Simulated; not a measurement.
# Mt in [Rn] 5f14 6d7 7s2: an all-electron calculation

Aim: the levels, the sizes of the orbitals and the parts of the energy of neutral meitnerium.

The numbers are computed with a radial shooting solver on a logarithmic mesh, Libxc functionals (scalar-relativistic Kohn-Sham, BLYP, spin-polarised, spherical densities, finite nucleus; open shells are filled with parallel spins first), except any that are marked as measured or tabulated.

## Step 1: The atom as given

| Item | Value |
| --- | --- |
| element | meitnerium (Z = 109) |
| charge | 0 |
| electrons | 109 |
| configuration | [Rn] 5f14 6d7 7s2 |
| nuclear rms radius | 6.0196 fm |

Outer shells as boxes (Hund's rule):

Mt
```
[Rn] core
5f [↑↓][↑↓][↑↓][↑↓][↑↓][↑↓][↑↓]
6d [↑↓][↑↓][↑ ][↑ ][↑ ]
7s [↑↓]
```

In the logs a row gives level, spin channel, occupation and eigenvalue; Etot, Ekin, Encl (electron-nucleus), Eh (Hartree) and Exc are energies, all in hartree; err is the last residual, it the number of iterations.

## Step 2: Self-consistent calculation

The run's settings:

```text
Z 109
configuration [Rn] 5f14 6d7 7s2 7p0 6f0
relativity scalar-relativistic
functional b88,lyp
spin polarised
nucleus finite rms 6.0196 fm
c 137.035999084
```

Output:

```text
1s      1   1.0000       -6559.11638745
2s      1   1.0000       -1317.31025364
2p      1   3.0000       -1009.02758816
3s      1   1.0000        -350.13480512
3p      1   3.0000        -267.52923064
3d      1   5.0000        -214.33938338
4s      1   1.0000         -98.22063655
4p      1   3.0000         -71.45768781
4d      1   5.0000         -51.20397836
4f      1   7.0000         -31.96348310
5s      1   1.0000         -24.58056538
5p      1   3.0000         -15.75061285
5d      1   5.0000          -8.48567141
5f      1   7.0000          -1.82978656
6s      1   1.0000          -4.11893741
6p      1   3.0000          -1.87241142
6d      1   5.0000          -0.23352570
7s      1   1.0000          -0.30901305
7p      1   0.0000          -0.04252787
6f      1   0.0000           0.00023612
1s      2   1.0000       -6559.11642764
2s      2   1.0000       -1317.30720987
2p      2   3.0000       -1009.02476272
3s      2   1.0000        -350.13365777
3p      2   3.0000        -267.52805766
3d      2   5.0000        -214.33723406
4s      2   1.0000         -98.21805725
4p      2   3.0000         -71.45540542
4d      2   5.0000         -51.20125288
4f      2   7.0000         -31.96087029
5s      2   1.0000         -24.57433645
5p      2   3.0000         -15.74512581
5d      2   5.0000          -8.48028530
5f      2   7.0000          -1.81835955
6s      2   1.0000          -4.09485336
6p      2   3.0000          -1.82789285
6d      2   2.0000          -0.18157010
7s      2   1.0000          -0.27196584
7p      2   0.0000          -0.03310986
6f      2   0.0000           0.00023561
Etot -43590.9489343031
Ekin 56381.6111281161
Encl -114997.35588139531
Eh 15674.016301112464
Exc -649.2204821363592
err 4.525442344948436e-09
it 15
```

## Step 3: Shells

Sizes of the orbitals, from the radial functions (bohr):

| level | occupation | energy (eV) | <r> | outermost maximum (interpolated) | 90 % within | nodes |
| --- | --- | --- | --- | --- | --- | --- |
| 1s down | 1 | -178483 | 0.01033 | 0.00567 | 0.0196 | 0 |
| 1s up | 1 | -178483 | 0.01033 | 0.00567 | 0.0196 | 0 |
| 2s up | 1 | -35846 | 0.04335 | 0.0362 | 0.0685 | 1 |
| 2s down | 1 | -35846 | 0.04335 | 0.0362 | 0.0685 | 1 |
| 2p up | 3 | -27457 | 0.04306 | 0.0331 | 0.0708 | 0 |
| 2p down | 3 | -27457 | 0.04306 | 0.0331 | 0.0708 | 0 |
| 3s up | 1 | -9527.7 | 0.1129 | 0.104 | 0.167 | 2 |
| 3s down | 1 | -9527.6 | 0.1129 | 0.104 | 0.167 | 2 |
| 3p up | 3 | -7279.8 | 0.1216 | 0.112 | 0.182 | 1 |
| 3p down | 3 | -7279.8 | 0.1216 | 0.112 | 0.182 | 1 |
| 3d up | 5 | -5832.5 | 0.1120 | 0.0925 | 0.173 | 0 |
| 3d down | 5 | -5832.4 | 0.1120 | 0.0925 | 0.173 | 0 |
| 4s up | 1 | -2672.7 | 0.2410 | 0.231 | 0.344 | 3 |
| 4s down | 1 | -2672.6 | 0.2410 | 0.231 | 0.344 | 3 |
| 4p up | 3 | -1944.5 | 0.2683 | 0.256 | 0.386 | 2 |
| 4p down | 3 | -1944.4 | 0.2683 | 0.256 | 0.386 | 2 |
| 4d up | 5 | -1393.3 | 0.2770 | 0.259 | 0.408 | 1 |
| 4d down | 5 | -1393.3 | 0.2770 | 0.259 | 0.408 | 1 |
| 4f up | 7 | -869.77 | 0.2639 | 0.219 | 0.402 | 0 |
| 4f down | 7 | -869.70 | 0.2639 | 0.219 | 0.402 | 0 |
| 5s up | 1 | -668.87 | 0.4785 | 0.462 | 0.673 | 4 |
| 5s down | 1 | -668.70 | 0.4785 | 0.462 | 0.673 | 4 |
| 5p up | 3 | -428.60 | 0.5508 | 0.526 | 0.780 | 3 |
| 5p down | 3 | -428.45 | 0.5508 | 0.526 | 0.780 | 3 |
| 5d up | 5 | -230.91 | 0.6251 | 0.581 | 0.902 | 2 |
| 5d down | 5 | -230.76 | 0.6249 | 0.581 | 0.901 | 2 |
| 6s up | 1 | -112.08 | 1.000 | 0.932 | 1.41 | 5 |
| 6s down | 1 | -111.43 | 0.9974 | 0.931 | 1.41 | 5 |
| 6p up | 3 | -50.951 | 1.262 | 1.14 | 1.81 | 4 |
| 5f up | 7 | -49.791 | 0.7768 | 0.654 | 1.18 | 1 |
| 6p down | 3 | -49.739 | 1.256 | 1.13 | 1.80 | 4 |
| 5f down | 7 | -49.480 | 0.7742 | 0.654 | 1.18 | 1 |
| 7s up | 1 | -8.409 | 2.671 | 2.26 | 3.93 | 6 |
| 7s down | 1 | -7.401 | 2.756 | 2.29 | 4.09 | 6 |
| 6d up | 5 | -6.355 | 1.972 | 1.54 | 3.05 | 3 |
| 6d down | 2 | -4.941 | 2.028 | 1.54 | 3.19 | 3 |

Radial density 4πr²ρ:

| r (bohr) | 4πr²ρ (e/bohr) |
| --- | --- |
| 0.000631 | 35.24 |
| 0.00101 | 58.27 |
| 0.00162 | 90.80 |
| 0.00260 | 129.6 |
| 0.00414 | 161.5 |
| 0.00663 | 167.7 |
| 0.0106 | 147.3 |
| 0.0170 | 156.0 |
| 0.0273 | 217.4 |
| 0.0434 | 203.5 |
| 0.0697 | 192.4 |
| 0.112 | 208.5 |
| 0.179 | 156.3 |
| 0.287 | 133.1 |
| 0.460 | 68.60 |
| 0.732 | 48.08 |
| 1.17 | 19.00 |
| 1.88 | 6.542 |
| 3.02 | 1.766 |
| 4.83 | 0.1813 |

Slater integrals of the outer shells (eV):

| integral | shells | value |
| --- | --- | --- |
| F0 | 6d, 6d | 12.556 |
| F2 | 6d, 6d | 6.518 |
| F4 | 6d, 6d | 4.303 |
| F0 | 6d, 7s | 10.337 |
| G2 | 6d, 7s | 3.798 |
| F0 | 6d, 5f | 16.030 |
| F2 | 6d, 5f | 4.513 |
| F4 | 6d, 5f | 2.207 |
| G1 | 6d, 5f | 1.603 |
| G3 | 6d, 5f | 1.396 |

X-ray form factor f at sin θ/λ (1/Å): 0.05: 107.54, 0.15: 98.71, 0.25: 88.23, 0.4: 74.55, 0.6: 60.53, 1: 43.14, 1.5: 31.52.

## Step 4: What came out

| quantity | value |
| --- | --- |
| total energy | -43590.9489 hartree |
| exchange-correlation share of it | 1.49 % |
| −T/E | 1.2934 |
| highest occupied level | 6d down, -4.941 eV |
| most extended occupied level | 7s down, <r> = 2.76 bohr |
| radius at density 0.001 e/bohr³ | 4.56 bohr |
| maxima of the radial density | 5 |

**Reading.** 7 principal shells are occupied and 5 maxima appear in the radial density; where shells overlap, one shows as a shoulder or not at all. Relativity lifts −T/E to 1.293. No measured value stands beside this run: past hassium the ground configuration itself is only predicted.

The run behind this needed 0.41 s of wall time on one thread (processor not recorded).
